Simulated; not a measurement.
**C4H7B (SMILES C#CB(C)C): PBE0/cc-pVDZ**

Aim: the vertical ionisation energy of C4H7B at PBE0/cc-pVDZ, from 2 runs. 

The calculation is run with an electronic-structure code.

33 further runs of the same task are left out: 33 set aside as unsound or not needed. Runs told in other sessions of the task aren't counted.

## (1) Starting point

C4H7B: 12 atoms, total charge 0, spin state singlet. As SMILES, `C#CB(C)C`. Geometry: relaxed at PBE0-D4/def2-TZVP.

Bond lengths: C1–C2 1.208 Å, C2–B3 1.525 Å, B3–C4 1.564 Å, B3–C5 1.564 Å, C1–H6 1.066 Å, C4–H7 1.093 Å, C4–H8 1.101 Å, C4–H9 1.091 Å, C5–H10 1.101 Å, C5–H11 1.091 Å, C5–H12 1.093 Å. Some angles: C1–C2–B3 179.9°, C2–B3–C4 119.1°, C2–B3–C5 119.2°, C4–B3–C5 121.7°, C2–C1–H6 180.0°, B3–C4–H7 113.4°, B3–C4–H8 106.2°, B3–C4–H9 114.2°, B3–C5–H10 106.3°, B3–C5–H11 114.3°.

## (2) A single-point energy at PBE0/cc-pVDZ

job.yaml reads:

```yaml
crystal:
  periodic: [false, false, false]
  atoms:
    - {symbol: C, position_ang: [-0.661600, 2.532300, 0.484500]}
    - {symbol: C, position_ang: [-0.357900, 1.383300, 0.266900]}
    - {symbol: B, position_ang: [0.024200, -0.067500, -0.009200]}
    - {symbol: C, position_ang: [-0.665800, -1.205600, 0.811900]}
    - {symbol: C, position_ang: [1.094600, -0.379000, -1.106000]}
    - {symbol: H, position_ang: [-0.929800, 3.545600, 0.676300]}
    - {symbol: H, position_ang: [-0.078400, -2.125800, 0.854900]}
    - {symbol: H, position_ang: [-1.592200, -1.454800, 0.272500]}
    - {symbol: H, position_ang: [-0.970700, -0.909700, 1.817200]}
    - {symbol: H, position_ang: [2.071000, -0.357100, -0.598500]}
    - {symbol: H, position_ang: [1.148800, 0.363300, -1.904000]}
    - {symbol: H, position_ang: [0.995000, -1.380100, -1.532400]}
basis:
  gaussian: {orbitals: cc-pVDZ}
hamiltonian: {xc: pbe0}
accuracy: high
output: {orbitals: {seedname: orbitals}}
```

Started as:

```console
$ dft run job.yaml --threads 1 --pin off --max-ram 2610MiB --events-out events.jsonl --progress --plain --runs-dir runs
```

The log of the run:

```text
Warning: RAYON_NUM_THREADS=1 ignored (pool sized by the plan → 1); use --threads N
Functional definition: PBE0
  name "PBE0"
  parameter a = 0.25
  parameter kappa = 0.804
  parameter beta = 0.06672455060314922
  exchange = (1 - a)*pbe_x(kappa = kappa, mu = beta*pi^2/3) + a*exact_x
  correlation = pbe_c(beta = beta)
2485 factors; integrals over basis functions are off by at most 3.4e-9 eV
mean field evaluation 1: about -4922.2275 eV, gradient 5.8e1 eV
mean field evaluation 2: about -4921.7130 eV, gradient 5.8e1 eV
mean field evaluation 4: about -4930.7711 eV, gradient 2.6e0 eV
mean field evaluation 8: about -4931.0422 eV, gradient 1.7e-1 eV
mean field evaluation 16: about -4931.0423 eV, gradient 2.7e-5 eV
mean field -4931.04230220 eV, -181.2124622255 hartree, gradient 5.4e-8 eV, S^2 0.000000; 0 other end points of the search recorded, 0 dependent functions left out
reference -4931.04230489 eV, -181.2124623241 hartree; 18, 18 occupied and 87, 87 virtual orbitals, 2485 factors
Total energy: -4931.04230489 eV, -181.2124623241 hartree
```

Wall time 12 s (1 thread of Arm Neoverse V2, shared host); peak memory 0.37 GiB.

## (3) The doublet cation at the same level

molecule.yaml reads:

```yaml
crystal:
  periodic: [false, false, false]
  atoms:
    - {symbol: C, position_ang: [-0.661600, 2.532300, 0.484500]}
    - {symbol: C, position_ang: [-0.357900, 1.383300, 0.266900]}
    - {symbol: B, position_ang: [0.024200, -0.067500, -0.009200]}
    - {symbol: C, position_ang: [-0.665800, -1.205600, 0.811900]}
    - {symbol: C, position_ang: [1.094600, -0.379000, -1.106000]}
    - {symbol: H, position_ang: [-0.929800, 3.545600, 0.676300]}
    - {symbol: H, position_ang: [-0.078400, -2.125800, 0.854900]}
    - {symbol: H, position_ang: [-1.592200, -1.454800, 0.272500]}
    - {symbol: H, position_ang: [-0.970700, -0.909700, 1.817200]}
    - {symbol: H, position_ang: [2.071000, -0.357100, -0.598500]}
    - {symbol: H, position_ang: [1.148800, 0.363300, -1.904000]}
    - {symbol: H, position_ang: [0.995000, -1.380100, -1.532400]}
basis:
  gaussian: {orbitals: cc-pVDZ}
total_charge: 1
magnetization: {spin_polarized: true, initial_magnetization: 1}
hamiltonian: {xc: pbe0}
accuracy: high
output: {orbitals: {seedname: orbitals}}
```

Started as:

```console
$ dft run molecule.yaml --threads 1 --pin off --max-ram 2610MiB --events-out events.jsonl --progress --plain --runs-dir runs
```

The log of the run (excerpt; [...] marks lines left out):

```text
Warning: RAYON_NUM_THREADS=1 ignored (pool sized by the plan → 1); use --threads N
[... 7 set-up lines as earlier in the session ...]
2484 factors; integrals over basis functions are off by at most 3.4e-9 eV
mean field evaluation 1: about -4909.0054 eV, gradient 4.9e1 eV
mean field evaluation 2: about -4894.7910 eV, gradient 6.6e1 eV
mean field evaluation 4: about -4920.8983 eV, gradient 3.1e0 eV
mean field evaluation 8: about -4921.2349 eV, gradient 1.0e0 eV
mean field evaluation 16: about -4921.2442 eV, gradient 5.5e-3 eV
mean field evaluation 32: about -4921.2442 eV, gradient 5.5e-6 eV
mean field -4921.24423894 eV, -180.8523900418 hartree, gradient 7.4e-8 eV, S^2 0.756889; 2 other end points of the search recorded, 0 dependent functions left out
reference -4921.24424166 eV, -180.8523901419 hartree; 18, 17 occupied and 87, 88 virtual orbitals, 2484 factors
Total energy: -4921.24424166 eV, -180.8523901419 hartree
```

It took 23 s on 1 thread of Arm Neoverse V2, shared host; peak memory 0.5 GiB.

## (4) Outcome

Level: PBE0/cc-pVDZ.

| quantity | value |
| --- | --- |
| singlet C4H7B: total energy | -181.21246 Eh |
| singlet C4H7B: HOMO energy | -7.62 eV |
| singlet C4H7B: LUMO energy | -1.26 eV |
| singlet C4H7B: HOMO–LUMO gap | 6.36 eV |
| doublet cation: total energy | -180.85239 Eh |
| doublet cation: HOMO energy (highest over α and β) | -14.61 eV |
| doublet cation: LUMO energy (lowest over α and β) | -11.92 eV |
| doublet cation: ⟨S²⟩ | 0.757 |
| vertical ionisation energy (to the doublet cation) | 9.798 eV |

What this shows: The vertical ionisation energy comes to 9.80 eV (226 kcal/mol). The negative HOMO energy of the first species, 7.62 eV, lies 2.18 eV below that difference.
